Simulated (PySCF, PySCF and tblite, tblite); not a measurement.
# C₈H₁₄O: conformers and averaged spectra, part 2 of 3

PySCF and tblite. Atoms count from 0. The steps go on from the part before.

## 6. Shieldings, conformer 2: wB97X-D/pcSseg-1 in chloroform

What the job is given:

```
{"job": {"xc": "wB97X-D", "basis": "pcSseg-1", "solvent": "chloroform", "kind": "nmr", "pop": false}, "charge": 0, "multiplicity": 1}
C      2.790290     0.000490     0.371194
C      1.968280    -0.123104    -0.886169
O      2.468675    -0.374314    -1.954694
C      0.467811     0.056563    -0.743280
C      0.052096     1.189521     0.195499
C     -1.469913     1.305969     0.227286
C     -2.094863    -0.006022     0.692248
C     -1.668829    -1.152579    -0.219846
C     -0.148002    -1.267230    -0.263645
H      2.335379    -0.550383     1.189655
H      2.848974     1.050018     0.653673
H      3.795938    -0.369670     0.189404
H      0.077431     0.262430    -1.746448
H      0.488789     2.131376    -0.144003
H      0.411386     0.990883     1.206604
H     -1.837891     1.549272    -0.771842
H     -1.763482     2.116230     0.897877
H     -3.183112     0.080338     0.695359
H     -1.773674    -0.217563     1.715050
H     -2.047916    -0.974082    -1.228369
H     -2.096310    -2.091861     0.137019
H      0.148742    -2.073446    -0.937451
H      0.225449    -1.505855     0.734958
```

The program printed:

```text
coarse grid: 18456 points
cycle   1  E = -388.1411359297  dE =  1.588e+00  |g| = 8.259e-01  |ddm| = 4.158e+00
cycle   2  E = -388.0302245783  dE =  1.109e-01  |g| = 1.197e+00  |ddm| = 1.635e+00
cycle   3  E = -388.2781997296  dE = -2.480e-01  |g| = 6.667e-02  |ddm| = 1.024e+00
cycle   4  E = -388.2791670929  dE = -9.674e-04  |g| = 3.888e-02  |ddm| = 8.052e-02
cycle   5  E = -388.2795267458  dE = -3.597e-04  |g| = 7.027e-03  |ddm| = 4.126e-02
cycle   6  E = -388.2795410164  dE = -1.427e-05  |g| = 2.513e-03  |ddm| = 1.094e-02
cycle   7  E = -388.2795430631  dE = -2.047e-06  |g| = 7.448e-04  |ddm| = 5.453e-03
final grid: 176080 points
cycle   8  E = -388.3505436281  dE = -2.858e-04  |g| = 5.181e-03  |ddm| = 5.990e-02
cycle   9  E = -388.3505490012  dE = -5.373e-06  |g| = 3.989e-03  |ddm| = 1.257e-02
cycle  10  E = -388.3505526476  dE = -3.646e-06  |g| = 5.577e-04  |ddm| = 3.449e-03
cycle  11  E = -388.3505527757  dE = -1.281e-07  |g| = 1.145e-04  |ddm| = 1.592e-03
cycle  12  E = -388.3505527799  dE = -4.237e-09  |g| = 4.387e-05  |ddm| = 2.587e-04
cycle  13  E = -388.3505527806  dE = -6.619e-10  |g| = 1.077e-05  |ddm| = 9.715e-05
converged SCF energy = -388.3505527806

GIAO shielding tensors (ppm)
atom      isotropic    diamagn.    paramagn.     s11        s22        s33       span
  0 C      158.242     252.555     -94.312    141.238    146.028    187.460     46.222
  1 C      -37.620     249.852    -287.472   -116.317    -95.234     98.692    215.009
  2 O     -299.188     399.486    -698.674   -837.236   -375.734    315.405   1152.642
  3 C      128.440     253.182    -124.741    108.384    112.862    164.074     55.691
  4 C      155.591     248.912     -93.321    148.872    154.679    163.223     14.350
  5 C      158.374     246.738     -88.363    154.480    159.521    161.122      6.642
  6 C      157.871     247.591     -89.720    153.612    157.479    162.520      8.908
  7 C      157.697     246.849     -89.153    154.188    158.633    160.270      6.082
  8 C      153.441     248.961     -95.520    146.449    155.105    158.769     12.320
  9 H       29.280      31.475      -2.195     25.067     30.898     31.876      6.809
 10 H       29.588      29.504       0.084     25.188     30.172     33.403      8.214
 11 H       30.068      27.570       2.498     26.530     27.877     35.798      9.268
 12 H       29.911      35.250      -5.339     26.955     28.943     33.835      6.880
 13 H       30.049      32.191      -2.142     25.436     28.638     36.072     10.636
 14 H       30.418      33.510      -3.092     26.812     29.178     35.264      8.452
 15 H       30.586      31.177      -0.591     26.969     28.276     36.513      9.544
 16 H       29.997      29.656       0.341     25.124     27.819     37.048     11.925
 17 H       30.098      28.796       1.301     25.338     27.673     37.282     11.944
 18 H       30.616      30.843      -0.226     27.427     28.206     36.216      8.789
 19 H       30.524      31.149      -0.625     26.656     28.430     36.487      9.832
 20 H       29.977      29.516       0.460     25.099     27.712     37.120     12.021
 21 H       30.155      32.026      -1.870     25.360     29.031     36.075     10.715
 22 H       30.543      32.833      -2.291     26.911     29.786     34.932      8.021
```

Run time: 54 s. Hardware: 1 thread of Arm Neoverse V1, shared host; peak memory 1.3 GiB.

In short: HOMO -8.95 eV, LUMO 1.62 eV; dipole 3.89 D.

## 7. Single-point energy, conformer 2: B3LYP/def2-SVP in chloroform

Changed since step 6:

```diff
@@ -1,2 +1,2 @@
-{"job": {"xc": "wB97X-D", "basis": "pcSseg-1", "solvent": "chloroform", "kind": "nmr", "pop": false}, "charge": 0, "multiplicity": 1}
+{"job": {"xc": "B3LYP", "basis": "def2-SVP", "solvent": "chloroform", "kind": "sp"}, "charge": 0, "multiplicity": 1}
 C      2.790290     0.000490     0.371194
```

The program printed:

```text
coarse grid: 18456 points
cycle   1  E = -387.9867968428  dE =  1.036e+00  |g| = 8.768e-01  |ddm| = 4.970e+00
cycle   2  E = -387.6164995670  dE =  3.703e-01  |g| = 1.628e+00  |ddm| = 3.815e+00
cycle   3  E = -388.1421777274  dE = -5.257e-01  |g| = 2.178e-01  |ddm| = 2.952e+00
cycle   4  E = -388.1530244513  dE = -1.085e-02  |g| = 6.613e-02  |ddm| = 2.897e-01
cycle   5  E = -388.1539868753  dE = -9.624e-04  |g| = 1.728e-02  |ddm| = 9.030e-02
cycle   6  E = -388.1540567749  dE = -6.990e-05  |g| = 4.360e-03  |ddm| = 2.682e-02
cycle   7  E = -388.1540610646  dE = -4.290e-06  |g| = 9.199e-04  |ddm| = 6.398e-03
final grid: 176080 points
cycle   8  E = -388.2391044459  dE = -8.540e-05  |g| = 7.915e-03  |ddm| = 7.149e-02
cycle   9  E = -388.2390852612  dE =  1.918e-05  |g| = 1.226e-02  |ddm| = 2.040e-02
cycle  10  E = -388.2391193829  dE = -3.412e-05  |g| = 2.307e-03  |ddm| = 1.439e-02
cycle  11  E = -388.2391203934  dE = -1.010e-06  |g| = 3.642e-04  |ddm| = 2.926e-03
cycle  12  E = -388.2391204208  dE = -2.736e-08  |g| = 9.797e-05  |ddm| = 5.547e-04
cycle  13  E = -388.2391204229  dE = -2.124e-09  |g| = 3.245e-05  |ddm| = 1.435e-04
cycle  14  E = -388.2391204232  dE = -2.664e-10  |g| = 4.200e-06  |ddm| = 4.045e-05
converged SCF energy = -388.2391204232
```

It took 19 s on 1 thread of Arm Neoverse V1, shared host; peak memory 0.86 GiB.

In short: HOMO -6.59 eV, LUMO -0.29 eV; dipole 3.54 D.

## 8. Shieldings, conformer 3: wB97X-D/pcSseg-1 in chloroform

What the job is given:

```
{"job": {"xc": "wB97X-D", "basis": "pcSseg-1", "solvent": "chloroform", "kind": "nmr", "pop": false}, "charge": 0, "multiplicity": 1}
C     -2.666588    -0.158163    -0.656276
C     -1.599522     0.606825     0.091893
O     -1.592837     1.811346     0.124488
C     -0.575974    -0.247099     0.826525
C      0.517123     0.610541     1.471707
C      1.442926     1.221548     0.422788
C      2.052368     0.141121    -0.464066
C      0.949076    -0.674407    -1.130000
C      0.058893    -1.316735    -0.070351
H     -2.275134    -0.450126    -1.629354
H     -3.528040     0.485320    -0.817214
H     -2.964594    -1.054220    -0.119407
H     -1.141680    -0.753035     1.620951
H      1.099335    -0.013898     2.153758
H      0.050792     1.408472     2.051897
H      2.234086     1.784635     0.921952
H      0.872937     1.919169    -0.191833
H      2.676707    -0.521671     0.140769
H      2.688677     0.599142    -1.223970
H      1.385173    -1.449739    -1.763947
H      0.350293    -0.017150    -1.764905
H      0.669790    -1.972240     0.555400
H     -0.708558    -1.932650    -0.540726
```

The program printed:

```text
coarse grid: 18456 points
cycle   1  E = -388.1385546859  dE =  1.595e+00  |g| = 8.243e-01  |ddm| = 4.153e+00
cycle   2  E = -388.0280123166  dE =  1.105e-01  |g| = 1.194e+00  |ddm| = 1.589e+00
cycle   3  E = -388.2757419096  dE = -2.477e-01  |g| = 6.900e-02  |ddm| = 9.986e-01
cycle   4  E = -388.2767454077  dE = -1.003e-03  |g| = 4.015e-02  |ddm| = 8.442e-02
cycle   5  E = -388.2771276185  dE = -3.822e-04  |g| = 6.715e-03  |ddm| = 4.132e-02
cycle   6  E = -388.2771407366  dE = -1.312e-05  |g| = 2.389e-03  |ddm| = 1.105e-02
cycle   7  E = -388.2771425880  dE = -1.851e-06  |g| = 7.622e-04  |ddm| = 4.866e-03
final grid: 176080 points
cycle   8  E = -388.3503446510  dE = -4.416e-04  |g| = 6.376e-03  |ddm| = 6.462e-02
cycle   9  E = -388.3503535371  dE = -8.886e-06  |g| = 3.956e-03  |ddm| = 1.223e-02
cycle  10  E = -388.3503570726  dE = -3.536e-06  |g| = 8.583e-04  |ddm| = 3.448e-03
cycle  11  E = -388.3503573042  dE = -2.317e-07  |g| = 2.260e-04  |ddm| = 1.552e-03
cycle  12  E = -388.3503573183  dE = -1.405e-08  |g| = 8.183e-05  |ddm| = 4.126e-04
cycle  13  E = -388.3503573204  dE = -2.110e-09  |g| = 3.767e-05  |ddm| = 1.239e-04
cycle  14  E = -388.3503573208  dE = -4.366e-10  |g| = 1.600e-05  |ddm| = 7.136e-05
converged SCF energy = -388.3503573208

GIAO shielding tensors (ppm)
atom      isotropic    diamagn.    paramagn.     s11        s22        s33       span
  0 C      155.207     251.348     -96.141    136.158    140.881    188.580     52.422
  1 C      -35.756     250.322    -286.079   -112.141    -94.271     99.143    211.284
  2 O     -307.348     403.963    -711.312   -878.076   -398.478    354.509   1232.586
  3 C      135.489     253.840    -118.351    110.097    135.091    161.281     51.184
  4 C      158.379     247.583     -89.204    152.056    160.951    162.129     10.073
  5 C      161.982     247.702     -85.720    155.818    162.512    167.615     11.797
  6 C      157.653     247.990     -90.337    153.282    158.105    161.573      8.291
  7 C      160.457     248.476     -88.019    155.794    161.761    163.816      8.022
  8 C      155.619     249.280     -93.661    147.382    157.000    162.475     15.093
  9 H       29.421      30.269      -0.848     25.679     29.970     32.614      6.935
 10 H       29.791      27.844       1.947     26.062     27.926     35.385      9.323
 11 H       29.312      29.924      -0.611     25.322     29.745     32.870      7.548
 12 H       29.369      33.159      -3.790     25.177     28.495     34.437      9.260
 13 H       30.684      31.832      -1.148     26.709     28.596     36.746     10.038
 14 H       29.673      31.705      -2.032     26.041     27.145     35.832      9.790
 15 H       30.416      29.720       0.696     25.325     28.154     37.769     12.443
 16 H       30.218      32.128      -1.910     25.911     29.659     35.083      9.172
 17 H       30.706      30.934      -0.228     26.996     28.595     36.525      9.529
 18 H       30.206      29.657       0.549     25.349     27.852     37.418     12.069
 19 H       30.259      30.351      -0.092     25.013     28.183     37.581     12.568
 20 H       30.925      32.561      -1.636     27.411     30.042     35.323      7.911
 21 H       30.212      32.488      -2.275     27.311     27.769     35.556      8.245
 22 H       29.568      33.041      -3.474     25.665     27.705     35.334      9.669
```

Run time: 57 s. Hardware: 1 thread of Arm Neoverse V1, shared host; peak memory 1.3 GiB.

Key values: HOMO -9.05 eV, LUMO 1.52 eV; dipole 3.52 D.

## 9. Single-point energy, conformer 3: B3LYP/def2-SVP in chloroform

Changed since step 8:

```diff
@@ -1,2 +1,2 @@
-{"job": {"xc": "wB97X-D", "basis": "pcSseg-1", "solvent": "chloroform", "kind": "nmr", "pop": false}, "charge": 0, "multiplicity": 1}
+{"job": {"xc": "B3LYP", "basis": "def2-SVP", "solvent": "chloroform", "kind": "sp"}, "charge": 0, "multiplicity": 1}
 C     -2.666588    -0.158163    -0.656276
```

The program printed:

```text
coarse grid: 18456 points
cycle   1  E = -387.9860486556  dE =  1.040e+00  |g| = 8.714e-01  |ddm| = 4.996e+00
cycle   2  E = -387.6134380847  dE =  3.726e-01  |g| = 1.625e+00  |ddm| = 3.569e+00
cycle   3  E = -388.1410011838  dE = -5.276e-01  |g| = 2.190e-01  |ddm| = 2.728e+00
cycle   4  E = -388.1518077017  dE = -1.081e-02  |g| = 6.684e-02  |ddm| = 2.929e-01
cycle   5  E = -388.1527992526  dE = -9.916e-04  |g| = 1.566e-02  |ddm| = 9.456e-02
cycle   6  E = -388.1528545569  dE = -5.530e-05  |g| = 4.505e-03  |ddm| = 2.579e-02
cycle   7  E = -388.1528593217  dE = -4.765e-06  |g| = 8.875e-04  |ddm| = 6.099e-03
final grid: 176080 points
cycle   8  E = -388.2388116164  dE = -9.180e-05  |g| = 7.734e-03  |ddm| = 7.886e-02
cycle   9  E = -388.2387925634  dE =  1.905e-05  |g| = 1.224e-02  |ddm| = 2.079e-02
cycle  10  E = -388.2388255160  dE = -3.295e-05  |g| = 2.297e-03  |ddm| = 1.446e-02
cycle  11  E = -388.2388265308  dE = -1.015e-06  |g| = 3.450e-04  |ddm| = 2.860e-03
cycle  12  E = -388.2388265559  dE = -2.511e-08  |g| = 9.190e-05  |ddm| = 5.696e-04
cycle  13  E = -388.2388265576  dE = -1.765e-09  |g| = 3.419e-05  |ddm| = 1.337e-04
cycle  14  E = -388.2388265580  dE = -3.018e-10  |g| = 3.683e-06  |ddm| = 4.100e-05
converged SCF energy = -388.2388265580
```

Wall time 18 s (1 thread of Arm Neoverse V1, shared host); peak memory 0.87 GiB.

This run: HOMO -6.72 eV, LUMO -0.42 eV; dipole 3.21 D.

## 10. Boltzmann average: properties at wB97X-D/pcSseg-1 in chloroform

What the job is given:

```
{"job": {"study": "conf", "smiles": "CC(=O)C1CCCCC1", "search": {"seed": 1011, "n_embed": 90, "ff_keep": 18, "window": 2.5, "nmax": 7, "temps": [180, 273.15, 298.15, 350, 400], "t_ref": 298.15, "order": 0.002, "w0": 200.0}, "level": {"nmr": {"xc": "wB97X-D", "basis": "pcSseg-1", "solvent": "chloroform"}, "sp": {"xc": "B3LYP", "basis": "def2-SVP", "solvent": "chloroform"}}, "kind": "conf"}, "charge": 0, "multiplicity": 1}
C      3.077090    -0.502468    -0.228393
C      1.886703     0.270413    -0.738659
O      1.932716     0.958954    -1.726309
C      0.617344     0.091316     0.075401
C     -0.221600    -1.006427    -0.597885
C     -1.534205    -1.212653     0.151093
C     -2.328291     0.088320     0.206005
C     -1.503172     1.184157     0.872997
C     -0.187520     1.391339     0.130870
H      3.415606    -0.049988     0.702318
H      3.886964    -0.474928    -0.952463
H      2.797314    -1.532457    -0.020688
H      0.872307    -0.230631     1.089919
H      0.342331    -1.941953    -0.626476
H     -0.429060    -0.707072    -1.627400
H     -1.323518    -1.553527     1.167825
H     -2.120236    -1.987495    -0.347404
H     -3.258725    -0.066397     0.756038
H     -2.585581     0.397120    -0.809352
H     -1.296697     0.902987     1.908976
H     -2.066687     2.118990     0.887692
H      0.404398     2.164707     0.625791
H     -0.382231     1.724679    -0.889816
```

The program printed:

```text
conformer  sym    E(xTB)   E(DFT)   G(298.15 K)  weight  dipole/D
    1     C1      0.000    0.000    0.000   0.7124    3.255
    2     C1      0.568    0.840    1.142   0.1036    3.536
    3     C1      0.927    0.295    0.802   0.1840    3.214

mean shielding (ppm) by class
class atoms           180 K   273.15 K   298.15 K      350 K      400 K
  0 C  0            153.853    154.176    154.248     154.38    154.487
  1 C  1            -37.598    -37.492    -37.474    -37.443    -37.421
  2 O  2            -280.81   -283.374   -283.887   -284.787   -285.492
  3 C  3             133.42    133.263    133.217    133.128    133.051
  4 C  4,8          155.621     155.64    155.639    155.634    155.628
  5 C  5,7          158.757    158.859    158.875    158.898    158.913
  6 C  6            158.186    158.137    158.128    158.111    158.098
  7 H  9,10,11       29.524      29.53     29.531     29.534     29.536
  8 H  12              29.5     29.516      29.52     29.528     29.535
  9 H  13,21         30.205     30.213     30.214     30.216     30.217
 10 H  14,22         30.446       30.4     30.392     30.379      30.37
 11 H  15,19         30.586      30.57     30.567     30.562     30.558
 12 H  16,20         30.101     30.122     30.125      30.13     30.133
 13 H  17             30.23      30.25     30.253     30.258     30.261
 14 H  18            30.608     30.585     30.581     30.574      30.57
```

The search (ETKDG and KDG, MMFF94s, GFN2-xTB) embedded 90 structures, kept 10 distinct ones after the force field and 3 after xTB; 3 were carried on (window 2.5 kcal/mol at the search's own energies). Energies: B3LYP/def2-SVP in chloroform with D3(BJ).

The conformers at 298 K:

| no. | group | mirror pair | ΔE xTB | ΔE DFT | ΔG | weight (%) | μ (D) | O2–C1–C3–C4 (°) | A, B, C (GHz) |
| --- | --- | --- | --- | --- | --- | --- | --- | --- | --- |
| 1 | C1 | yes | 0.00 | 0.00 | 0.00 | 71.2 | 3.25 | 83 | 3.12, 1.05, 0.93 |
| 2 | C1 | yes | 0.57 | 0.84 | 1.14 | 10.4 | 3.54 | -140 | 3.07, 1.05, 0.94 |
| 3 | C1 | yes | 0.93 | 0.29 | 0.80 | 18.4 | 3.21 | -6 | 2.49, 1.39, 1.15 |

Energies in kcal/mol. ΔG holds xTB vibrations and rotation, symmetry numbers and mirror pairs.

Weights (%) by temperature:

| no. | 180 K | 273 K | 298 K | 350 K | 400 K |
| --- | --- | --- | --- | --- | --- |
| 1 | 82.6 | 73.2 | 71.2 | 67.8 | 65.1 |
| 3 | 13.4 | 17.7 | 18.4 | 19.5 | 20.3 |
| 2 | 4.0 | 9.1 | 10.4 | 12.7 | 14.6 |

How the weights hang on the way they are made:

| scheme | 1 | 3 | 2 | mean μ (D) |
| --- | --- | --- | --- | --- |
| DFT free energy | 71 | 18 | 10 | 3.28 |
| DFT energy, symmetry counted | 54 | 33 | 13 | 3.28 |
| DFT energy alone | 54 | 33 | 13 | 3.28 |
| xTB energy, symmetry counted | 63 | 13 | 24 | 3.32 |
| xTB free energy | 76 | 7 | 17 | 3.30 |
| lowest conformer only | 100 | 0 | 0 | 3.25 |
| equal weights | 33 | 33 | 33 | 3.33 |
| conformers found from three starts alone | 0 | 100 | 0 | 3.21 |

Shifts against references run at the same level ($^{1}$H TMS 31.81, $^{13}$C TMS 187.7 ppm of shielding), by class of atoms, at 298 K:

| atoms | environment | no. 1 | no. 3 | no. 2 | average |
| --- | --- | --- | --- | --- | --- |
| C1 | ketone carbonyl carbon | 225.6 | 223.5 | 225.3 | 225.2 |
| C3 | sp3 CH α to a carbonyl | 54.4 | 52.2 | 59.3 | 54.5 |
| C0 | methyl carbon α to a carbonyl | 34.3 | 32.5 | 29.5 | 33.5 |
| C4, C8 | sp3 CH2 in a ring | 32.3 | 30.7 | 33.2 | 32.1 |
| C6 | sp3 CH2 in a ring | 29.4 | 30.1 | 29.8 | 29.6 |
| C5, C7 | sp3 CH2 in a ring | 29.3 | 26.5 | 29.7 | 28.8 |
| H12 | hydrogen on an sp3 CH α to a carbonyl | 2.31 | 2.44 | 1.90 | 2.29 |
| H9, H10, H11 | hydrogen on a methyl carbon α to a carbonyl | 2.29 | 2.30 | 2.17 | 2.28 |
| H16, H20 | hydrogen on an sp3 CH2 in a ring | 1.78 | 1.24 | 1.83 | 1.69 |
| H13, H21 | hydrogen on an sp3 CH2 in a ring | 1.64 | 1.36 | 1.71 | 1.60 |
| H17 | hydrogen on an sp3 CH2 in a ring | 1.65 | 1.11 | 1.71 | 1.56 |
| H14, H22 | hydrogen on an sp3 CH2 in a ring | 1.23 | 2.19 | 1.33 | 1.42 |
| H15, H19 | hydrogen on an sp3 CH2 in a ring | 1.18 | 1.48 | 1.26 | 1.25 |
| H18 | hydrogen on an sp3 CH2 in a ring | 1.14 | 1.61 | 1.20 | 1.23 |
| O2 | ketone oxygen | -275.6 (σ) | -307.3 (σ) | -299.2 (σ) | -283.9 (σ) |

Effective distances for nuclear Overhauser effects, ⟨r⁻⁶⟩^(−1/6) over all pairs of two classes (Å): H17···H18 1.77; H13···H14 1.98; H15···H16 1.98; H12···H13 2.47; H15···H17 2.47; H16···H18 2.47; H16···H17 2.55; H12···H15 2.65.

[end of part 2 of 3]
